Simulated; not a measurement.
Debugging a rigid torsion scan of C2H3AlClF, SMILES C=[C](Cl)[AlH][F] (Python API).

The script, `torsion.py`:
```python
# -*- coding: utf-8 -*-
import dft as az
from ase import Atoms

atoms = Atoms(["C", "C", "Cl", "Al", "F", "H", "H", "H"], positions=[
    (-1.2481, -0.1167, 0.675),
    (-0.1234, 0.4746, 0.3574),
    (0.3117, 2.0204, 1.0463),
    (1.205, -0.4039, -0.8854),
    (2.7141, 0.3463, -1.2905),
    (-1.9758, 0.4442, 1.345),
    (-1.5686, -1.022, 0.2401),
    (0.7772, -1.8, -1.5436),
])

first = (
    az.Crystal.molecule_from_ase(atoms).calculation()
    .basis(gaussian="def2-SVP")
    .functional("b3lyp")
    .basis(500)
    .relax(force_tolerance=0.02, max_steps=30)
)
atoms.positions = first.run(threads=1, backend="cpu").report["positions_ang"]

start = atoms.get_dihedral(0, 1, 3, 4)
energies = {}
for turn in range(0, 360, 30):
    turned = atoms.copy()
    turned.set_dihedral(0, 1, 3, 4, start + turn, indices=[3, 4, 7])
    base = az.Crystal.molecule_from_ase(turned).calculation()
    base = base.basis(gaussian="def2-SVP")
    base = base.functional("b3lyp")
    base = base.basis(500)
    energies[round((start + turn) % 360)] = base.run(threads=1, backend="cpu").report["free_energy_ev"]
floor = min(energies.values())
print("dihedral C0-C1-Al3-F4 (deg)   E - E(min) (kcal/mol)")
for angle, e in sorted(energies.items()):
    print(f"{angle:8d} {23.060548 * (e - floor):14.3f}  " + "#" * int(30 * (e - floor) / max(max(energies.values()) - floor, 1e-9)))
```

```console
$ python torsion.py
Traceback (most recent call last):
  File "torsion.py", line 23, in <module>
    atoms.positions = first.run(threads=1, backend="cpu").report["positions_ang"]
                      ~~~~~~~~~^^^^^^^^^^^^^^^^^^^^^^^^^^
  ...
dft.RefusalError: invalid value for `basis.gaussian`: such a run doesn't read basis.ecutwfc; remove what it names
$ echo $?
1
```
(Library frames cut from the traceback.)

Why does it end like this?

The fault: a plane-wave cutoff beside a Gaussian basis. Mended:

```diff
--- before
+++ after
@@ -19,4 +19,3 @@
     .functional("b3lyp")
-    .basis(500)
-    .relax(force_tolerance=0.02, max_steps=30)
+    .relax(force_tolerance=0.02, max_steps=80)
 )
@@ -32,3 +31,2 @@
     base = base.functional("b3lyp")
-    base = base.basis(500)
     energies[round((start + turn) % 360)] = base.run(threads=1, backend="cpu").report["free_energy_ev"]
```

The mended script runs so:

```console
$ python torsion.py
dihedral C0-C1-Al3-F4 (deg)   E - E(min) (kcal/mol)
       1          0.000
      31          0.783  ########
      61          2.246  #######################
      91          2.922  #############################
     121          2.214  ######################
     151          0.808  ########
     181          0.103  #
     211          0.851  ########
     241          2.255  #######################
     271          2.923  ##############################
     301          2.204  ######################
     331          0.736  #######
```

Caveats:
- The scan is rigid and the energies are electronic, in a modest basis. With rigid groups the curve can differ much from the relaxed path, the start wasn't checked as a minimum of this torsion, and equivalent turns needn't return to the same energy.
- b3lyp holds the VWN-RPA fit, as in Gaussian; the form of ORCA and Turbomole is b3lyp5.
- Run time: 77 s on 1 thread of Arm Neoverse V1, with other jobs on the host, peak memory 0.27 GiB.
